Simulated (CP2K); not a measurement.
# AM1 run of C2H2BF (SMILES FB1C=C1)

Aim: the energy change on altering one bond length of C2H2BF at AM1, from 2 runs. 

The results are computed with CP2K 2026.2.

3 further runs of the same task are left out: 3 set aside as unsound or not needed.

## 1. Starting point

C2H2BF: 6 atoms, total charge 0, spin state singlet. SMILES: `FB1C=C1`. Geometry: relaxed at GFN2-xTB.

Bond lengths: F1–B2 1.318 Å, B2–C3 1.483 Å, B2–C4 1.483 Å, C3–C4 1.363 Å, C3–H5 1.071 Å, C4–H6 1.071 Å. Angles: F1–B2–C3 152.6°, F1–B2–C4 152.7°, C3–B2–C4 54.7°, B2–C3–C4 62.6°, B2–C4–C3 62.6°, B2–C3–H5 160.7°, C4–C3–H5 136.6°, B2–C4–H6 160.7°, C3–C4–H6 136.7°.

## 2. Energy and gradient at AM1

Contents of molecule.xyz:

```xyz
6

F     -1.100980    -1.867880     0.484180
B     -0.448120    -0.759530     0.196930
C      0.789130     0.052650     0.101050
C     -0.379020     0.642530    -0.281620
H      1.821010     0.334170     0.158790
H     -0.682020     1.598060    -0.659340
```

Contents of calc.inp:

```
&GLOBAL
    PROJECT_NAME calc
    RUN_TYPE ENERGY_FORCE
    PRINT_LEVEL MEDIUM
&END GLOBAL

&FORCE_EVAL
    METHOD Quickstep
    &DFT
        CHARGE 0
        MULTIPLICITY 1
        &QS
            METHOD AM1
            EPS_DEFAULT 1.0E-10
            &SE
                &COULOMB
                    CUTOFF [angstrom] 50
                    RC_RANGE [angstrom] 0
                &END COULOMB
                &EXCHANGE
                    CUTOFF [angstrom] 50
                    RC_RANGE [angstrom] 0
                &END EXCHANGE
            &END SE
        &END QS
        &POISSON
            PERIODIC NONE
            POISSON_SOLVER ANALYTIC
        &END POISSON
        &SCF
            SCF_GUESS ATOMIC
            EPS_SCF 1.0E-07
            MAX_SCF 30
            &OT ON
                MINIMIZER DIIS
                PRECONDITIONER FULL_ALL
            &END OT
            &OUTER_SCF
                EPS_SCF 1.0E-07
                MAX_SCF 5
            &END OUTER_SCF
        &END SCF
        &PRINT
            &MOMENTS
                PERIODIC F
                REFERENCE COM
                MAX_MOMENT 1
            &END MOMENTS
            &MO_CUBES
                NLUMO 1
                NHOMO -1
                WRITE_CUBE F
            &END MO_CUBES
            &HIRSHFELD OFF
            &END HIRSHFELD
        &END PRINT
    &END DFT
    &SUBSYS
        &CELL
            ABC [angstrom] 10.9 11.5 9.1
            PERIODIC NONE
        &END CELL
        &TOPOLOGY
            COORD_FILE_NAME molecule.xyz
            COORD_FILE_FORMAT XYZ
            &CENTER_COORDINATES
            &END CENTER_COORDINATES
        &END TOPOLOGY
    &END SUBSYS
    &PRINT
        &FORCES ON
        &END FORCES
    &END PRINT
&END FORCE_EVAL
```

The run is started by

```console
OMP_NUM_THREADS=1 cp2k.psmp -i calc.inp -o calc.out
```

Output:

```text
CP2K| version string:                                       CP2K version 2026.2
[...]
 GLOBAL| Method name                                                        CP2K
[...]
 GLOBAL| Run type                                                   ENERGY_FORCE
[...]
                             - Atoms:                                          6
[...]
                             - Spherical basis functions:                     18
[...]
 Number of electrons:                                                         20
[...]
     1 OT DIIS     0.15E+00    0.0     0.48201829       -25.5362951584 -2.55E+01
[...]
     8 OT DIIS     0.15E+00    0.0     0.00000007       -30.7435805277 -8.35E-13
  *** SCF run converged in     8 steps ***
  Core-core repulsion energy [eV]:                           1001.98710926631463
  Core Hamiltonian energy [eV]:                             -1353.24309056248740
  Two-electron integral energy [eV]:                         -970.63877913433930
  Electronic energy [eV]:                                   -1838.56248012965716
  Total energy [eV]:                                         -836.57537086334241
  Atomic reference energy [eV]:                               836.47564147605976
  Heat of formation [kcal/mol]:                                -2.29981448789070
[...]
 SE_DIPOLE| Moment [Debye]         -0.57834292      -0.98392281       0.25402224
 SE_DIPOLE| Derivative [a.u.]       0.00000000       0.00000000       0.00000000
 *** WARNING in qs_scf_post_se.F:140 :: Printing of MO cube files not ***
 *** implemented for Semi-Empirical method.                           ***
 ENERGY| Total FORCE_EVAL ( QS ) energy [hartree]            -30.743580527668840
 FORCES| Atomic forces [hartree/bohr]
 FORCES|   Atom     x               y               z               |f|
 FORCES|      1  2.51175695E-02  4.27039466E-02 -1.10609263E-02   5.07628156E-02
 FORCES|      2 -3.42552766E-02 -5.82294131E-02  1.50591739E-02   6.92160909E-02
 FORCES|      3  7.24269041E-03  1.04891370E-02 -2.62348670E-03   1.30138865E-02
 FORCES|      4  5.51925698E-03  1.13384029E-02 -2.98157374E-03   1.29580616E-02
 FORCES|      5  4.70564129E-03 -6.41852134E-03  2.97202842E-03   8.49549463E-03
 FORCES|      6 -8.32988156E-03  1.16447830E-04 -1.36521556E-03   8.44181855E-03
 FORCES| Sum    -2.91433544E-16  4.71844785E-16  2.74086309E-16
 FORCES| Total atomic force                                       6.18622920E-16
[...]
```

It took 0.52 s on 1 thread of Arm Neoverse V1, shared host.

## 3. The distorted shape, same level

Contents of molecule.xyz:

```xyz
6

F     -1.040371    -2.059015     0.559735
B     -0.387511    -0.950665     0.272485
C      0.849739    -0.138485     0.176605
C     -0.318411     0.451395    -0.206065
H      1.881619     0.143035     0.234345
H     -0.682020     1.598060    -0.659340
```

Contents of calc.inp:

```
&GLOBAL
  PROJECT calc
  RUN_TYPE ENERGY_FORCE
  PRINT_LEVEL MEDIUM
&END GLOBAL
&FORCE_EVAL
  METHOD QUICKSTEP
  &DFT
    &QS
      METHOD AM1
      EPS_DEFAULT 1.0E-10
      &SE
        &COULOMB
          CUTOFF [angstrom] 50
          RC_RANGE [angstrom] 0
        &END COULOMB
        &EXCHANGE
          CUTOFF [angstrom] 50
          RC_RANGE [angstrom] 0
        &END EXCHANGE
      &END SE
    &END QS
    &POISSON
      PERIODIC NONE
      POISSON_SOLVER ANALYTIC
    &END POISSON
    &SCF
      SCF_GUESS ATOMIC
      EPS_SCF 1.0E-07
      MAX_SCF 30
      &OT
        MINIMIZER DIIS
        PRECONDITIONER FULL_ALL
      &END OT
      &OUTER_SCF
        EPS_SCF 1.0E-07
        MAX_SCF 5
      &END OUTER_SCF
    &END SCF
    &PRINT
      &MOMENTS
        PERIODIC F
        REFERENCE COM
        MAX_MOMENT 1
      &END MOMENTS
      &MO_CUBES
        NLUMO 1
        NHOMO -1
        WRITE_CUBE F
      &END MO_CUBES
      &HIRSHFELD OFF
      &END HIRSHFELD
    &END PRINT
  &END DFT
  &SUBSYS
    &CELL
      ABC 10.9 11.7 9.2
      PERIODIC NONE
    &END CELL
    &TOPOLOGY
      COORD_FILE_NAME molecule.xyz
      COORD_FILE_FORMAT XYZ
      &CENTER_COORDINATES
      &END CENTER_COORDINATES
    &END TOPOLOGY
  &END SUBSYS
  &PRINT
    &FORCES ON
    &END FORCES
  &END PRINT
&END FORCE_EVAL
```

The run is started by

```console
OMP_NUM_THREADS=1 cp2k.psmp -i calc.inp -o calc.out
```

Output:

```text
CP2K| version string:                                       CP2K version 2026.2
[...]
 GLOBAL| Method name                                                        CP2K
[...]
 GLOBAL| Run type                                                   ENERGY_FORCE
[...]
                             - Atoms:                                          6
[...]
                             - Spherical basis functions:                     18
[...]
 Number of electrons:                                                         20
[...]
     1 OT DIIS     0.15E+00    0.0     0.47611288       -25.6044586719 -2.56E+01
[...]
     9 OT DIIS     0.15E+00    0.0     0.00000003       -30.7210326876 -6.89E-13
  *** SCF run converged in     9 steps ***
  Core-core repulsion energy [eV]:                            992.81807079077851
  Core Hamiltonian energy [eV]:                             -1351.79398359623565
  Two-electron integral energy [eV]:                         -953.97180025111663
  Electronic energy [eV]:                                   -1828.77988372179379
  Total energy [eV]:                                         -835.96181293101540
  Atomic reference energy [eV]:                               836.47564147605976
  Heat of formation [kcal/mol]:                                11.84916867919939
[...]
 SE_DIPOLE| Moment [Debye]         -0.51302184      -1.16363484       0.32633349
 SE_DIPOLE| Derivative [a.u.]       0.00000000       0.00000000       0.00000000
 *** WARNING in qs_scf_post_se.F:140 :: Printing of MO cube files not ***
 *** implemented for Semi-Empirical method.                           ***
 ENERGY| Total FORCE_EVAL ( QS ) energy [hartree]            -30.721032687560175
 FORCES| Atomic forces [hartree/bohr]
 FORCES|   Atom     x               y               z               |f|
 FORCES|      1  2.49265256E-02  4.23960762E-02 -1.09826611E-02   5.03922395E-02
 FORCES|      2 -3.54069246E-02 -5.68623084E-02  1.44100599E-02   6.85173136E-02
 FORCES|      3  3.54852754E-03  1.69796626E-02 -5.44220089E-03   1.81801689E-02
 FORCES|      4 -2.11002821E-02  9.19424909E-02 -3.50160855E-02   1.00621915E-01
 FORCES|      5  4.76631920E-03 -6.75551831E-03  3.09902354E-03   8.82942655E-03
 FORCES|      6  2.32658343E-02 -8.77004029E-02  3.39318640E-02   9.68712089E-02
 FORCES| Sum    -6.10622664E-16  2.08166817E-16  3.46944695E-17
 FORCES| Total atomic force                                       6.46062820E-16
[...]
```

Wall time 0.54 s (1 thread of Arm Neoverse V1, shared host).

## 4. Results

At AM1:

```
                                                         quantity          value
                                        first shape: total energy   -30.74358 Eh
                                       first shape: dipole moment         1.17 D
           first shape: heat of formation at this unrelaxed shape  -2.3 kcal/mol
                            first shape: largest force on an atom     3.559 eV/Å
                                    distorted shape: total energy   -30.72103 Eh
                                   distorted shape: dipole moment         1.31 D
       distorted shape: heat of formation at this unrelaxed shape  11.8 kcal/mol
                        distorted shape: largest force on an atom     5.174 eV/Å
energy change with the C4–H6 bond stretched from 1.071 to 1.286 Å       0.614 eV
```

What this shows: With the C4–H6 bond stretched from 1.071 to 1.286 Å the energy rises by 0.61 eV (14.1 kcal/mol). The first shape isn't relaxed at this level, so the change isn't measured from a minimum. The largest force (first shape) is 3.56 eV/Å: the shape isn't a stationary point for this species at this level.
